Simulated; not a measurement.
# TaTi: from a guess to a relaxed structure, part 3 of 3

Where does this trial cell of TaTi go when cell and atoms are let free?

DFT PBE, scalar-relativistic, plane waves, PAW. Earlier steps stand in the parts before.

## 4. Spin check on a coarse mesh

File input.yaml:

```yaml
crystal:
  lattice:
    - [2.9314175572, 0.0, 0.0]
    - [-1.4657087786, 2.5386820736, 0.0]
    - [0.0, 0.0, 4.821253689]
  atoms:
    - { symbol: Ti, position: [0.0, 0.0, 0.0], spin: 1.0 }
    - { symbol: Ta, position: [0.3333333333, 0.6666666667, 0.5] }
basis:
  ecutwfc: 420
kpoints:
  mp_grid: { grid: [6, 6, 4] }
hamiltonian:
  xc: pbe
scf:
  occupations: { method: gaussian, width: 0.1 }
  lower_state_search: "off"
output:
  forces: true
  stress: true
  eigenvalues: true
  populations: true
magnetization:
  spin_polarized: true
```

Launch:

```
> dft run input.yaml --threads 1 --pin off --max-ram 2560MiB --backend cpu --events-out ev --progress --plain --runs-dir out
```

The program printed (excerpt; [...] marks lines left out):

```text
[...]
SCF converged after 25 iterations
Magnetization: 0.0000 μB (12.5000 up, 12.5000 down)
Absolute magnetization: 0.0000 μB (∫|ρ↑−ρ↓|, with the PAW one-centre terms)
Spin contamination: 0.0000 ħ² per cell (⟨S²⟩ above its minimum at these occupations)
Per-site moments (μB) at R_I (Å): [(-2.1902180342847642e-6, 1.209209742336683), (4.669090896513143e-6, 1.209209742336683)]
Free energy (F): -12431.595832 eV
[...]
  P = ⅓ Tr σ = 0.7066 GPa (7.066 kbar)
--- Band table (eV; the first three rows and the last of 42) ---
  k-point 0 ↑: bands = ["-51.4649", "-40.7614", "-18.1981", "-17.5266", "-17.5266", "-16.8794", "-16.7560", "-16.7560", "8.6380", "12.3041", "16.5294", "16.5337", "16.6483", "16.6483", "17.2376", "17.2376", "17.9247"]
[...]
--- Löwdin populations: 2 sites ---
  site symbol       q [e]    m [muB]
     0     Ti     11.7014    -0.0000
     1     Ta     13.0684     0.0000
  spilling = 0.009206 (of n_electrons = 25.000000)
```

It took 4.2 s on 1 thread of Intel Xeon 6975P-C (Granite Rapids), shared host; peak memory 0.37 GiB.

Site by site:

```csv
atom,Löwdin electrons
Ti1,11.70
Ta2,13.07
```

The Löwdin counts miss 0.23 of the 25 electrons, which the atomic orbitals do not span, so they are no charges.

The same cell is solved with trial moments on Ti. The largest site moment that stays is 0.00 μB and the cell's total 0.00 μB. The workflow keeps spin only above 0.25 μB on a site, so the next run goes without spin.

## 5. Relaxation on the finer mesh

The end of the coarse run is made exact in the group found at a tolerance of 0.06 Å and reduced to its primitive cell.

File input.yaml:

```yaml
crystal:
  lattice:
    - [2.9314175572, 0.0, 0.0]
    - [-1.4657087786, 2.5386820736, 0.0]
    - [0.0, 0.0, 4.821253689]
  atoms:
    - { symbol: Ti, position: [0.0, 0.0, 0.0] }
    - { symbol: Ta, position: [0.3333333333, 0.6666666667, 0.5] }
basis:
  ecutwfc: 420
kpoints:
  mp_grid: { grid: [24, 24, 12] }
hamiltonian:
  xc: pbe
scf:
  occupations: { method: gaussian, width: 0.1 }
output:
  forces: true
  stress: true
  eigenvalues: true
relax:
  adjacent_minimum: "off"
  f_tol: 0.01
  max_steps: 80
  cell: { stress_tol: 0.05 }
```

Launch:

```
> dft run input.yaml --threads 1 --pin off --max-ram 2560MiB --backend cpu --events-out ev --progress --plain --runs-dir out
```

The program printed:

```text
Warning: RAYON_NUM_THREADS=1 ignored (pool sized by the plan → 1); use --threads N
[... 9 set-up lines as earlier in the session ...]
Crystal: 2 atoms, lattice volume = 35.879 Å³
Basis set: ecut = 420 eV, 701 PW (Γ), exchange–correlation on 40×40×72 points (8 copies of the dense FFT grid, shifted against one another)
Bands: 17, of which v1, the nominal top of the filled ones, is band 13 counted from 1 (12 counted from 0)
[... 1 set-up line as earlier in the session ...]
Space group: P-6m2 (ITA 187), of the structure as read, at distance tolerance 3.3e-5 Å
k-points: 427 of 6912 (time reversal used)
[... 8 set-up lines as earlier in the session ...]
SCF iter   1: F=—  HF=-12431.630543 eV  |F-HF|=—  |Δ(HF+E_count)|=         —  Δρ=4.53e-3  dr2=4.20e-3  ethr=1.77e-3  ⟨swp⟩=4.7  Hψ=30112  notcnv=0
preconditioner: auto → none  [metal: Δε(μ)=0.000 eV  Ē_g=3.754 eV  σ=0.100 eV  W_gap=0.00  n_scr=8 (ndim 8)  ℏωp=18.6 eV  f_vac=0.000  D(μ)=3.07/eV (n_scr^D=36)  sad-step TF]
SCF iter   2: F=—  HF=-12431.631401 eV  |F-HF|=—  |Δ(HF+E_count)|=   8.58e-4  Δρ=2.79e-3  dr2=3.17e-3  ethr=1.68e-5  ⟨swp⟩=1.9  Hψ=12349  notcnv=0
SCF iter   3: F=—  HF=-12431.631406 eV  |F-HF|=—  |Δ(HF+E_count)|=   5.73e-6  Δρ=8.71e-4  dr2=6.22e-4  ethr=1.27e-5  ⟨swp⟩=2.0  Hψ=9026  notcnv=0
SCF iter   4: F=—  HF=-12431.631329 eV  |F-HF|=—  |Δ(HF+E_count)|=   7.74e-5  Δρ=3.76e-4  dr2=1.61e-4  ethr=2.49e-6  ⟨swp⟩=2.0  Hψ=9063  notcnv=0
SCF iter   5: F=—  HF=-12431.631317 eV  |F-HF|=—  |Δ(HF+E_count)|=   1.25e-5  Δρ=1.28e-4  dr2=1.82e-5  ethr=6.45e-7  ⟨swp⟩=1.0  Hψ=7191  notcnv=0
SCF iter   6: F=—  HF=-12431.631309 eV  |F-HF|=—  |Δ(HF+E_count)|=   7.26e-6  Δρ=2.37e-5  dr2=6.60e-7  ethr=7.28e-8  ⟨swp⟩=1.0  Hψ=7199  notcnv=0
SCF iter   7: F=-12431.631309 eV  HF=-12431.631309 eV  |F-HF|=5.04e-9  |Δ(HF+E_count)|=   4.11e-8  Δρ=2.91e-6  dr2=5.71e-9  ethr=4.00e-10  ⟨swp⟩=3.5  Hψ=24466  notcnv=0
SCF 1 converged in 7 iterations: F = -12431.631309 eV  dr2 = 5.71e-9
relax step   1: F+E_penalty+E_count = -12431.63130936 eV  Δ(F+E_penalty+E_count) = +0.000e0 eV  max|allowed force component| = 2.220e-16 eV/Å  Δτ_max = 0.0000 Å  P = +0.782 GPa  Ω = 35.879 Å³  (7 SCF iters, dr2 threshold 1.00e-7 eV, accepted)
Crystal: 2 atoms, lattice volume = 36.476 Å³
[... 2 set-up lines as earlier in the session ...]
iter 1 solved again at ethr=4.24e-6 eV; its pass at ethr=3.10e-3 eV (dr2=1.06e-3 eV) is discarded
SCF iter   1: F=—  HF=-12431.631556 eV  |F-HF|=—  |Δ(HF+E_count)|=         —  Δρ=1.77e-3  dr2=1.03e-3  ethr=4.24e-6  ⟨swp⟩=1.9  Hψ=48046  notcnv=0
preconditioner: auto → Kerker (q_TF=auto, 2.562 Å⁻¹)  [metal: Δε(μ)=0.001 eV  Ē_g=3.700 eV  σ=0.100 eV  W_gap=0.01  n_scr=10 (ndim 8)  ℏωp=18.4 eV  f_vac=0.000  D(μ)=3.11/eV (n_scr^D=36)]
SCF iter   2: F=—  HF=-12431.631382 eV  |F-HF|=—  |Δ(HF+E_count)|=   1.73e-4  Δρ=1.04e-3  dr2=3.72e-4  ethr=4.11e-6  ⟨swp⟩=1.0  Hψ=7259  notcnv=0
SCF iter   3: F=—  HF=-12431.631281 eV  |F-HF|=—  |Δ(HF+E_count)|=   1.01e-4  Δρ=1.15e-4  dr2=4.25e-6  ethr=1.49e-6  ⟨swp⟩=2.0  Hψ=8790  notcnv=0
SCF iter   4: F=—  HF=-12431.631266 eV  |F-HF|=—  |Δ(HF+E_count)|=   1.48e-5  Δρ=2.95e-5  dr2=1.67e-7  ethr=1.70e-8  ⟨swp⟩=2.7  Hψ=11789  notcnv=0
iter 5 did not close the SCF: its close was put off for the readings that it lacked (scf_convergence_deferred on its scf_iter line)
SCF iter   5: F=-12431.631266 eV  HF=-12431.631266 eV  |F-HF|=2.95e-10  |Δ(HF+E_count)|=   1.90e-8  Δρ=4.10e-6  dr2=4.34e-9  ethr=6.69e-10  ⟨swp⟩=2.5  Hψ=12127  notcnv=0
SCF iter   6: F=-12431.631266 eV  HF=-12431.631266 eV  |F-HF|=5.09e-11  |Δ(HF+E_count)|=  8.69e-10  Δρ=8.18e-7  dr2=2.29e-10  ethr=1.74e-11  ⟨swp⟩=2.1  Hψ=20324  notcnv=0
SCF 2 converged in 6 iterations: F = -12431.631266 eV  dr2 = 2.29e-10
relax step   2: F+E_penalty+E_count = -12431.63126643 eV  Δ(F+E_penalty+E_count) = +4.292e-5 eV  max|allowed force component| = 1.156e-16 eV/Å  Δτ_max = 0.0000 Å  P = -1.632 GPa  Ω = 36.476 Å³  energy of the carried Pulay correction = -1.311e-4 eV  (6 SCF iters, dr2 threshold 2.00e-7 eV, accepted)
Crystal: 2 atoms, lattice volume = 35.987 Å³
iter 1 solved again at ethr=1.08e-6 eV; its pass at ethr=3.10e-3 eV (dr2=2.69e-4 eV) is discarded
SCF iter   1: F=—  HF=-12431.633437 eV  |F-HF|=—  |Δ(HF+E_count)|=         —  Δρ=6.21e-4  dr2=2.67e-4  ethr=1.08e-6  ⟨swp⟩=2.0  Hψ=45348  notcnv=0
preconditioner: auto → none  [metal: Δε(μ)=0.007 eV  Ē_g=3.755 eV  σ=0.100 eV  W_gap=0.04  n_scr=8 (ndim 8)  ℏωp=18.6 eV  f_vac=0.000  D(μ)=3.03/eV (n_scr^D=36)]
SCF iter   2: F=—  HF=-12431.633430 eV  |F-HF|=—  |Δ(HF+E_count)|=   7.34e-6  Δρ=2.64e-4  dr2=3.98e-5  ethr=1.07e-6  ⟨swp⟩=1.0  Hψ=7275  notcnv=0
SCF iter   3: F=—  HF=-12431.633417 eV  |F-HF|=—  |Δ(HF+E_count)|=   1.23e-5  Δρ=3.65e-5  dr2=1.10e-6  ethr=1.59e-7  ⟨swp⟩=1.6  Hψ=7769  notcnv=0
iter 4 did not close the SCF: its close was put off for the readings that it lacked (scf_convergence_deferred on its scf_iter line)
SCF iter   4: F=-12431.633417 eV  HF=-12431.633417 eV  |F-HF|=5.07e-8  |Δ(HF+E_count)|=   5.95e-8  Δρ=1.04e-5  dr2=7.16e-8  ethr=4.41e-9  ⟨swp⟩=1.6  Hψ=8357  notcnv=0
iter 5 did not close the SCF: its close was put off for the readings that it lacked (scf_convergence_deferred on its scf_iter line)
SCF iter   5: F=-12431.633417 eV  HF=-12431.633417 eV  |F-HF|=4.32e-9  |Δ(HF+E_count)|=   1.41e-8  Δρ=2.98e-6  dr2=5.74e-9  ethr=2.86e-10  ⟨swp⟩=2.6  Hψ=11220  notcnv=0
SCF iter   6: F=-12431.633417 eV  HF=-12431.633417 eV  |F-HF|=1.89e-10  |Δ(HF+E_count)|=  3.57e-10  Δρ=9.51e-7  dr2=3.44e-10  ethr=2.30e-11  ⟨swp⟩=1.8  Hψ=18719  notcnv=0
SCF 3 converged in 6 iterations: F = -12431.633417 eV  dr2 = 3.44e-10
relax step   3: F+E_penalty+E_count = -12431.63341741 eV  Δ(F+E_penalty+E_count) = -2.151e-3 eV  max|allowed force component| = 1.203e-16 eV/Å  Δτ_max = 0.0000 Å  P = +0.356 GPa  Ω = 35.987 Å³  energy of the carried Pulay correction = -2.209e-5 eV  (6 SCF iters, dr2 threshold 2.00e-7 eV, accepted)
Crystal: 2 atoms, lattice volume = 36.070 Å³
iter 1 solved again at ethr=1.41e-7 eV; its pass at ethr=3.10e-3 eV (dr2=3.53e-5 eV) is discarded
SCF iter   1: F=—  HF=-12431.633665 eV  |F-HF|=—  |Δ(HF+E_count)|=         —  Δρ=3.33e-4  dr2=5.28e-5  ethr=1.41e-7  ⟨swp⟩=2.2  Hψ=45383  notcnv=0
preconditioner: auto → none  [metal: Δε(μ)=0.002 eV  Ē_g=3.743 eV  σ=0.100 eV  W_gap=0.01  n_scr=8 (ndim 8)  ℏωp=18.5 eV  f_vac=0.000  D(μ)=3.06/eV (n_scr^D=36)]
SCF iter   2: F=—  HF=-12431.633645 eV  |F-HF|=—  |Δ(HF+E_count)|=   1.99e-5  Δρ=1.25e-4  dr2=3.15e-6  ethr=1.41e-7  ⟨swp⟩=2.4  Hψ=9845  notcnv=0
SCF iter   3: F=—  HF=-12431.633645 eV  |F-HF|=—  |Δ(HF+E_count)|=   2.75e-7  Δρ=4.85e-5  dr2=1.12e-6  ethr=1.26e-8  ⟨swp⟩=2.1  Hψ=9295  notcnv=0
iter 4 did not close the SCF: its close was put off for the readings that it lacked (scf_convergence_deferred on its scf_iter line)
SCF iter   4: F=-12431.633644 eV  HF=-12431.633644 eV  |F-HF|=3.81e-9  |Δ(HF+E_count)|=   5.32e-8  Δρ=1.40e-5  dr2=2.43e-8  ethr=4.48e-9  ⟨swp⟩=1.3  Hψ=8064  notcnv=0
iter 5 did not close the SCF: its close was put off for the readings that it lacked (scf_convergence_deferred on its scf_iter line)
SCF iter   5: F=-12431.633644 eV  HF=-12431.633644 eV  |F-HF|=8.86e-10  |Δ(HF+E_count)|=   6.93e-9  Δρ=1.66e-6  dr2=1.32e-9  ethr=9.72e-11  ⟨swp⟩=2.3  Hψ=10091  notcnv=0
SCF iter   6: F=-12431.633644 eV  HF=-12431.633644 eV  |F-HF|=1.82e-11  |Δ(HF+E_count)|=  8.91e-11  Δρ=2.68e-7  dr2=1.92e-11  ethr=5.28e-12  ⟨swp⟩=1.2  Hψ=18869  notcnv=0
SCF 4 converged in 6 iterations: F = -12431.633644 eV  dr2 = 1.92e-11
relax step   4: F+E_penalty+E_count = -12431.63364447 eV  Δ(F+E_penalty+E_count) = -2.271e-4 eV  max|allowed force component| = 1.388e-16 eV/Å  Δτ_max = 0.0000 Å  P = -0.001 GPa  Ω = 36.070 Å³  energy of the carried Pulay correction = -4.121e-5 eV  (6 SCF iters, dr2 threshold 2.00e-7 eV, accepted)
Initial wavefunctions: pseudopotential atomic-orbital guess (no wavefunctions were taken with the density)
iter 1 solved again at ethr=7.69e-8 eV; its pass at ethr=3.10e-3 eV (dr2=1.92e-5 eV) is discarded
SCF iter   1: F=—  HF=-12431.633701 eV  |F-HF|=—  |Δ(HF+E_count)|=         —  Δρ=1.72e-5  dr2=1.13e-8  ethr=7.69e-8  ⟨swp⟩=3.0  Hψ=49492  notcnv=0
preconditioner: auto → none  [metal: Δε(μ)=0.003 eV  Ē_g=3.743 eV  σ=0.100 eV  W_gap=0.02  n_scr=8 (ndim 8)  ℏωp=18.5 eV  f_vac=0.000  D(μ)=3.06/eV (n_scr^D=36)]
SCF iter   2: F=—  HF=-12431.633689 eV  |F-HF|=—  |Δ(HF+E_count)|=   1.15e-5  Δρ=8.52e-6  dr2=3.38e-9  ethr=4.51e-11  ⟨swp⟩=2.0  Hψ=12678  notcnv=0
SCF iter   3: F=—  HF=-12431.633689 eV  |F-HF|=—  |Δ(HF+E_count)|=   6.47e-9  Δρ=1.49e-6  dr2=1.33e-9  ethr=1.35e-11  ⟨swp⟩=2.0  Hψ=11312  notcnv=0
iter 4 did not close the SCF: its close was put off for the readings that it lacked (scf_convergence_deferred on its scf_iter line)
SCF iter   4: F=-12431.633689 eV  HF=-12431.633689 eV  |F-HF|=1.27e-11  |Δ(HF+E_count)|=    0.00e0  Δρ=3.65e-7  dr2=1.26e-11  ethr=5.32e-12  ⟨swp⟩=1.0  Hψ=7279  notcnv=0
iter 5 did not close the SCF: its close was put off for the readings that it lacked (scf_convergence_deferred on its scf_iter line)
SCF iter   5: F=-12431.633689 eV  HF=-12431.633689 eV  |F-HF|=1.82e-12  |Δ(HF+E_count)|=  1.09e-11  Δρ=1.05e-7  dr2=2.05e-12  ethr=1.00e-12  ⟨swp⟩=1.0  Hψ=7259  notcnv=0
iter 6 did not close the SCF: its close was put off for the readings that it lacked (scf_convergence_deferred on its scf_iter line)
SCF iter   6: F=-12431.633689 eV  HF=-12431.633689 eV  |F-HF|=9.09e-12  |Δ(HF+E_count)|=  1.09e-11  Δρ=2.27e-8  dr2=6.41e-13  ethr=1.00e-12  ⟨swp⟩=1.0  Hψ=7259  notcnv=0
iter 7 did not close the SCF: its close was put off for the readings that it lacked (scf_convergence_deferred on its scf_iter line)
SCF iter   7: F=-12431.633689 eV  HF=-12431.633689 eV  |F-HF|=1.82e-12  |Δ(HF+E_count)|=  5.46e-12  Δρ=9.53e-9  dr2=9.36e-14  ethr=1.00e-12  ⟨swp⟩=1.0  Hψ=7259  notcnv=0
SCF iter   8: F=-12431.633689 eV  HF=-12431.633689 eV  |F-HF|=1.82e-12  |Δ(HF+E_count)|=  1.82e-12  Δρ=2.71e-9  dr2=6.06e-15  ethr=1.00e-12  ⟨swp⟩=2.1  Hψ=21588  notcnv=0
SCF 5 converged in 8 iterations: F = -12431.633689 eV  dr2 = 6.06e-15
relax step   5: F+E_penalty+E_count = -12431.63368949 eV  Δ(F+E_penalty+E_count) = -4.502e-5 eV  max|allowed force component| = 1.388e-16 eV/Å  Δτ_max = 0.0000 Å  P = +0.000 GPa  Ω = 36.070 Å³  stress off target by 3.48e-2 GPa  SCF on the basis re-selected at this cell (its energy is not comparable with the rows above)  (8 SCF iters)
basis re-selected at this cell: Δ(F+E_penalty+E_count) = -4.502e-5 eV, ΔP = +0.001 GPa vs the last step (what re-selecting the basis moved, of the pressure what is left beyond the Pulay correction that the steps carried, after the strain that the cell walked since its last selection, with what the two solves' SCF thresholds leave and, on support functions, any second-order correction that the steps lacked; it is no measure of the basis error at this ecutwfc). This SCF's stress stands 3.48e-2 GPa from its target on what of the cell is left free (relax.cell.stress_tol is 5.00e-2 GPa) and its largest allowed force component is 1.39e-16 eV/Å (relax.f_tol is 1.00e-2 eV/Å): within both
SCF converged after 8 iterations
Free energy (F): -12431.633689 eV
Harris-Foulkes:  -12431.633689 eV  (|F-HF|=1.82e-12)
Internal energy: -12431.618406 eV  (E = F + TS)
E sigma→0 (E₀):  -12431.626048 eV
Entropy (-TS):   -0.015284 eV (-7.642 meV/atom)
Fermi energy:    15.951240 eV
--- Per-component energies (eV) ---
  E_band       = -270.918292
  E_kinetic    = 637.366326
  E_local      = -1383.696637  (includes V_loc(G=0)·N_el)
  E_nonlocal   = 22.555508
  E_hartree    = 530.796338
  E_xc         = -315.545765
  E_vxc        = -325.483856  (∫ρ·V_xc dr)
  E_paw        = -9443.866143  (= ΣΔE_a)
  E_vpaw       = -283.252570  (= ΣTr[D̂ρ^β])
  E_aug_tail   = 0.000260  (compensation charges beyond the density's cutoff)
  E_ewald      = -2479.228294
  E_smearing   = -0.015284  (= −TS)
  E_closure    = -0.000000  (closes the sum)
  Σ components = -12431.633689   (vs F -12431.633689, Δ=0.00e0)
--- Forces (eV/Å), atoms counted from 1 ---
  atom   1  Ti    -0.00000000     0.00000000     0.00000000
  atom   2  Ta     0.00000000    -0.00000000     0.00000000
  max |Σ_I F_I| component: 9.25e-17 eV/Å
--- Stress (GPa, compression-positive) ---
        0.017867       0.000000       0.000000
        0.000000       0.017867       0.000000
        0.000000       0.000000      -0.034779
  P = ⅓ Tr σ = 0.0003 GPa (0.003 kbar)
--- Band table (eV; the first three rows and the last of 427) ---
  k-point 0: bands = ["-51.5592", "-40.8670", "-18.2796", "-17.6034", "-17.6034", "-16.9783", "-16.8643", "-16.8643", "8.5605", "12.2052", "16.2949", "16.3274", "16.5786", "16.5786", "17.1300", "17.1300", "17.8984"]
  k-point 1: bands = ["-51.5592", "-40.8671", "-18.2721", "-17.6032", "-17.6032", "-16.9872", "-16.8645", "-16.8645", "8.6140", "12.1882", "16.1774", "16.3034", "16.5585", "16.5585", "17.0980", "17.0980", "17.9617"]
  k-point 2: bands = ["-51.5592", "-40.8672", "-18.2509", "-17.6026", "-17.6026", "-17.0120", "-16.8651", "-16.8651", "8.7696", "12.1285", "15.9001", "16.2153", "16.5130", "16.5130", "17.0140", "17.0140", "18.1267"]
  k-point 426: bands = ["-51.4724", "-40.7812", "-18.3009", "-18.2624", "-18.0454", "-17.2038", "-17.1462", "-16.9933", "14.0437", "14.0940", "14.3272", "14.4628", "15.3333", "15.6506", "17.5181", "17.5957", "19.4345"]
--- Relaxed structure (4 steps of the walk, 4 accepted, 1 SCFs on fresh bases) ---
  F+E_penalty+E_count = -12431.63368949 eV   max|allowed force component| = 1.388e-16 eV/Å   (the final SCF, on the basis selected at the relaxed cell)
  cell:  # Å, volume = 36.0703 Å³
    - [2.9227343335197093, 0.0, 0.0]
    - [-1.4613671667598547, 2.5311621813410485, 0.0]
    - [0.0, 0.0, 4.875745163479414]
  atoms:
    - { symbol: Ti, position: [-4.622231866529366e-33, -2.775557561562892e-17, 0.0] }
    - { symbol: Ta, position: [0.3333333333333333, 0.6666666666666666, 0.49999999999999994] }
```

Run time: 68 s. Hardware: 1 thread of Intel Xeon 6975P-C (Granite Rapids), shared host; peak memory 0.65 GiB.

Relaxation path:

| step | energy from step 1 (eV/cell) | largest force component (eV/Å) | pressure (GPa) | volume (Å³) |
| --- | --- | --- | --- | --- |
| 1 | 0.0000 | 0.0000 | 0.78 | 35.88 |
| 2 | 0.0000 | 0.0000 | -1.63 | 36.48 |
| 3 | -0.0021 | 0.0000 | 0.36 | 35.99 |
| 4 | -0.0023 | 0.0000 | 0.00 | 36.07 |
| 5 | -0.0024 | 0.0000 | 0.00 | 36.07 |

Step 1 is the start. Step 5 repeats the geometry before it on a plane-wave basis chosen anew for that cell, so its energy need not be comparable with the rows above.

|  | before | after | change |
| --- | --- | --- | --- |
| a (Å) | 2.931 | 2.923 | -0.3 % |
| b (Å) | 2.931 | 2.923 | -0.3 % |
| c (Å) | 4.821 | 4.876 | +1.1 % |
| volume (Å³/atom) | 17.94 | 18.04 | +0.5 % |
| shortest distance (Å) | 2.931 | 2.923 | -0.3 % |
| space group (0.01 Å) | P-6m2 | P-6m2 | same |

Forces and stress were held to the start's 12 operations: a distortion of lower symmetry was not tested.

## 6. Outcome

The summary covers parts 1 to 3. Changes of volume or cell count from the first structure of part 1.

| quantity | value |
| --- | --- |
| symmetry at the end (tolerance 0.05 Å) | space group P-6m2 (No. 187) |
| conventional cell | a = 2.923 Å, b = 2.923 Å, c = 4.876 Å, α = 90.00°, β = 90.00°, γ = 120.00° |
| volume | 18.04 Å³/atom |
| energy over the elements | +0.15 eV/atom |
| gap on the mesh | none (metal) |

In words: The space group P-6m2 (No. 187) is kept, and the volume per atom grows by 43.6 % from the first guess. With a positive formation energy it can't be a ground state. No finished test with a distortion of lower symmetry is shown, so the end may be a saddle point. Spin-orbit coupling is left out for Ta. Other magnetic orders were not searched.
